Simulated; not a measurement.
A first try at a ladder of methods at one geometry of BF₂HSe, SMILES FB(F)[SeH], using the program through its Python package.

Script `methods_bf2hse.py`:
```python
# -*- coding: utf-8 -*-
from dataclasses import dataclass
from pathlib import Path
import logging
import sys

import dft as az
import numpy as np

logging.basicConfig(stream=sys.stdout, format="%(name)s: %(message)s")
logger = logging.getLogger("run")
logger.setLevel(logging.INFO)


@dataclass(frozen=True)
class Settings:
    basis: str = "def2-SVP"


settings = Settings()

bf2hse = (
    az.Crystal.molecule()
    .atom("F", (0.8888, -1.6249, -0.0126))
    .atom("B", (0.0356, -0.4578, 0.397))
    .atom("F", (-1.1575, -0.6658, 1.212))
    .atom("Se", (0.6114, 1.4176, -0.182))
    .atom("H", (-0.3285, 1.2571, -1.4558))
)

model = bf2hse.calculation().basis(gaussian=settings.basis).spin("collinear", total=3)

logger.info("functional    E (Ha)        dipole (D)   HOMO (eV)  LUMO (eV)")
for name in ["lda", "r2scan", "cam_b3lyp", "lc_wpbe", "r2scan0", "pbe"]:
    rep = model.functional(name).forces().orbitals().run(runs_dir="runs").report
    lines = Path(rep["orbitals_path"]).read_text().splitlines()
    field_of = lambda key: [line.split("=")[1].strip() for line in lines if line.startswith(key)]
    orbitals = [(27.211386 * float(e), s, float(n)) for e, s, n in zip(field_of("Ene="), field_of("Spin="), field_of("Occup="))]
    homo = max(e for e, _, n in orbitals if n > 0.5)
    lumo = min(e for e, _, n in orbitals if n < 0.5)
    dipole = 4.803205 * np.linalg.norm(rep["charge_distribution"]["dipole_moment_e_ang"])
    logger.info(f"{name:10s} {rep['free_energy_ev'] / 27.211386246:14.6f} {dipole:9.3f} {homo:11.3f} {lumo:10.3f}")
```

```console
$ python methods_bf2hse.py
run: functional    E (Ha)        dipole (D)   HOMO (eV)  LUMO (eV)
Traceback (most recent call last):
  File "methods_bf2hse.py", line 35, in <module>
    rep = model.functional(name).forces().orbitals().run(runs_dir="runs").report
          ~~~~~~~~~~~~~~~~~~~~~~~~~~~~~~~~~~~~~~~~~~~~~~^^^^^^^^^^^^^^^^^
  ...
dft.GaussianBasisError: a molecule whose nuclei and cores have a total charge of 58 cannot have a net charge of 0 together with 3 unpaired electrons
$ echo $?
1
```
(Library frames cut from the traceback.)

What is wrong, and how is it mended?

The fault: the count of unpaired electrons doesn't fit the count of electrons. The correction:

```diff
--- before
+++ after
@@ -30,3 +30,3 @@
 
-model = bf2hse.calculation().basis(gaussian=settings.basis).spin("collinear", total=3)
+model = bf2hse.calculation().basis(gaussian=settings.basis)
```

The mended script runs so:

`python methods_bf2hse.py` gives:
```text
run: functional    E (Ha)        dipole (D)   HOMO (eV)  LUMO (eV)
run: lda          -2621.338426     1.293      -6.292     -3.073
run: r2scan       -2626.204405     1.280      -6.545     -2.590
run: cam_b3lyp    -2626.367689     1.374      -8.753     -0.694
run: lc_wpbe      -2625.848541     1.303     -10.208      0.518
run: r2scan0      -2626.161288     1.417      -7.718     -1.772
run: pbe          -2625.727852     1.211      -6.167     -2.841
```

Reading the output:
- Total energies depend on the basis set; only differences at equal settings carry meaning.
- The geometry is a force-field or estimated start, not a minimum of this method, and the basis set is short of its limit. A lower total doesn't mark the better method: functionals have no common bound, and MP2 and coupled cluster aren't variational.
- Levels such as HOMO and LUMO are orbital energies: with these approximate functionals they aren't the ionisation energy and electron affinity, and their gap isn't the fundamental gap.
- Wall time of the script: 22 s on 1 thread of Intel(R) Xeon(R) Platinum 8259CL CPU @ 2.50GHz (Skylake/Cascade Lake), with other jobs on the host, peak memory 0.24 GiB.
